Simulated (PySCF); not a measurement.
# One shape, several levels: triplet BBrF2

Wanted: a comparison of 6 runs (UB3LYP/6-31G*, U-revPBE/aug-cc-pVDZ, U-wB97X/aug-cc-pVDZ, UBHLYP/aug-cc-pVDZ, UCAM-B3LYP/aug-cc-pVDZ, UTPSS/aug-cc-pVDZ) of triplet BBrF2. The job is set up through a Python script.

The calculation is run with PySCF 2.14.0.

### Step 1. The molecule

The species is BBrF2 (4 atoms), meant as a triplet with charge 0. SMILES of the parent species: `FB(F)Br`. Geometry: relaxed at PBE0-D4/def2-TZVP. That shape belongs to the parent species and isn't relaxed for this state.

Bond lengths: F1–B2 1.309 Å, B2–F3 1.309 Å, B2–Br4 1.903 Å. Angles: F1–B2–F3 119.2°, F1–B2–Br4 120.4°, F3–B2–Br4 120.4°.

### Step 2. The energy at UB3LYP/6-31G(d) (spherical functions) (run 1)

The input, job.py:

```python
from pyscf import gto, dft

molecule = gto.M(
    atom='F -0.215650 -1.366490 -0.109870; B -0.127940 -0.063330 -0.022770; F -1.212420 0.659630 -0.144250; Br 1.556010 0.770190 0.276890',
    verbose=3,
    basis='6-31g*',
    spin=2,
    max_memory=1860,
)

mf = dft.UKS(molecule, xc='b3lyp')
mf.grids.level = 5
mf.conv_tol = 1e-10
mf.kernel()
if not mf.converged:
    mf = mf.newton().run(mf.mo_coeff, mf.mo_occ)

e_final = mf.e_tot
print('E = %.10f Eh' % e_final)
```

The run is started by

```bash
$ OMP_NUM_THREADS=1 python job.py
```

Output:

```text
WARN: HOMO -0.0320084020404092 >= LUMO -0.340427780529846

WARN: HOMO 0.00614520804605894 >= LUMO -0.198925669482732

WARN: HOMO -0.0437364811887067 >= LUMO -0.287210427153813

WARN: HOMO -0.034695662598061 >= LUMO -0.309888279548307

WARN: HOMO -0.0512171639271264 >= LUMO -0.295973670800442

WARN: HOMO -0.0505736074809588 >= LUMO -0.29403677039467

WARN: HOMO -0.0513171416403289 >= LUMO -0.293404029188761

WARN: HOMO -0.0514396984581218 >= LUMO -0.293358165489837

WARN: HOMO -0.0514325146075389 >= LUMO -0.293336322477542

WARN: HOMO -0.0514378204429669 >= LUMO -0.293336535471207

WARN: HOMO -0.0514469693277331 >= LUMO -0.293337145859639

WARN: HOMO -0.0514485540030956 >= LUMO -0.29333217949262

WARN: HOMO -0.0514492668423276 >= LUMO -0.293332942244249

WARN: HOMO -0.0514491215808048 >= LUMO -0.293332538520945

converged SCF energy = -2798.2803378759  <S^2> = 2.0040921  2S+1 = 3.0027268
E = -2798.2803378759 Eh
```

It took 24 s on 1 thread of Arm Neoverse V1, shared host; peak memory 0.39 GiB.

### Step 3. The energy at U-revPBE/aug-cc-pVDZ (run 2)

The input, calc.py:

```python
from pyscf import gto, dft

mol = gto.M(
    atom='''
F   -0.215650  -1.366490  -0.109870
B   -0.127940  -0.063330  -0.022770
F   -1.212420   0.659630  -0.144250
Br   1.556010   0.770190   0.276890
''',
    max_memory=1860,
    verbose=4,
    charge=0,
    spin=2,
    basis='aug-cc-pvdz',
)

mf = dft.UKS(mol, xc='revpbe')
mf.grids.level = 5
mf.conv_tol = 1e-10
mf.kernel()
if not mf.converged:
    mf = mf.newton().run(mf.mo_coeff, mf.mo_occ)

energy = mf.e_tot
print(f'total energy: {energy:.8f} hartree')
```

The run is started by

```bash
$ OMP_NUM_THREADS=1 python calc.py
```

Output:

```text
PySCF version 2.14.0

[... 55 lines left out ...]
[... the frontier-level lines of each cycle are left out ...]
[... 11 lines left out ...]
[... 11 lines left out ...]
[... 11 lines left out ...]
[... 11 lines left out ...]
[... 11 lines left out ...]
[... 11 lines left out ...]
[... 1 line left out ...]
cycle= 13 E= -2798.29208514636  delta_E= -1.05e-09  |g|= 3.9e-05  |ddm|= 0.00054


cycle= 14 E= -2798.29208514731  delta_E= -9.5e-10  |g|= 2.93e-06  |ddm|= 0.000264


cycle= 15 E= -2798.29208514732  delta_E= -2.73e-12  |g|= 1.15e-06  |ddm|= 8e-06


Extra cycle  E= -2798.29208514731  delta_E= 1.09e-11  |g|= 5.18e-06  |ddm|= 7.4e-06
converged SCF energy = -2798.29208514731  <S^2> = 2.0034714  2S+1 = 3.0023134
total energy: -2798.29208515 hartree
```

It took 41 s on 1 thread of Arm Neoverse V1, shared host; peak memory 0.56 GiB.

Runs 3 to 5 aren't shown in full; the table further down has their settings and results.

### Step 4. The energy at UTPSS/aug-cc-pVDZ (run 6)

The input, input.py:

```python
from pyscf import gto, dft

mol = gto.M(
    atom='F -0.215650 -1.366490 -0.109870; B -0.127940 -0.063330 -0.022770; F -1.212420 0.659630 -0.144250; Br 1.556010 0.770190 0.276890',
    max_memory=1860,
    basis='aug-cc-pvdz',
    spin=2,
    verbose=4,
)

myscf = dft.UKS(mol)
myscf.xc = 'tpss'
myscf.grids.level = 5
myscf.conv_tol = 1e-10
myscf.kernel()
if not myscf.converged:
    myscf = myscf.newton().run(myscf.mo_coeff, myscf.mo_occ)

energy = myscf.e_tot
print('E(%s) = %.9f' % ('TPSS', energy))
```

The run is started by

```bash
$ OMP_NUM_THREADS=1 python input.py
```

Output:

```text
PySCF version 2.14.0

[... 60 lines left out ...]
[... the frontier-level lines of each cycle are left out ...]
[... 11 lines left out ...]
[... 11 lines left out ...]
[... 11 lines left out ...]
[... 11 lines left out ...]
[... 11 lines left out ...]
[... 1 line left out ...]
cycle= 12 E= -2798.51435105741  delta_E= -5.26e-09  |g|= 2.91e-05  |ddm|= 0.000694


cycle= 13 E= -2798.51435105792  delta_E= -5.09e-10  |g|= 6.53e-06  |ddm|= 3.39e-05


cycle= 14 E= -2798.51435105795  delta_E= -2.59e-11  |g|= 5.89e-07  |ddm|= 9.84e-06


Extra cycle  E= -2798.51435105795  delta_E= -7.73e-12  |g|= 9.26e-07  |ddm|= 3.57e-06
converged SCF energy = -2798.51435105795  <S^2> = 2.0041635  2S+1 = 3.0027744
E(TPSS) = -2798.514351058
```

It took 87 s on 1 thread of Arm Neoverse V1, shared host; peak memory 0.59 GiB.

### Step 5. The series

| run | level | energy (Eh) | dipole moment (D) | HOMO energy (eV) | ⟨S²⟩ | wall time |
| --- | --- | --- | --- | --- | --- | --- |
| 1 | UB3LYP/6-31G* (spherical functions) | -2798.280338 | 3.65 | -1.40 | 2.004 | 24 s |
| 2 | U-revPBE/aug-cc-pVDZ | -2798.292085 | 3.04 | -1.37 | 2.003 | 41 s |
| 3 | U-wB97X/aug-cc-pVDZ | -2798.532764 | 0.15 | -3.98 | 2.004 | 86 s |
| 4 | UBHLYP/aug-cc-pVDZ | -2798.471364 | 0.26 | -3.06 | 2.004 | 53 s |
| 5 | UCAM-B3LYP/aug-cc-pVDZ | -2798.630017 | 0.42 | -3.45 | 2.003 | 84 s |
| 6 | UTPSS/aug-cc-pVDZ | -2798.514351 | 3.07 | -1.44 | 2.004 | 87 s |

### Step 6. Summary of results

```
                                 quantity           value
                      run 6: total energy  -2798.51435 Eh
                     run 6: dipole moment          3.07 D
run 6: HOMO energy (highest over α and β)        -1.44 eV
                              run 6: ⟨S²⟩           2.004
```

In words: The dipole moment runs from 0.15 D (U-wB97X/aug-cc-pVDZ) to 3.65 D (UB3LYP/6-31G*). The two ends differ in method and basis. A spread this wide suggests that the runs stand on different electronic states. Totals of different functionals can't be ranked against each other. All runs together took 6.3 min, the longest 87 s.
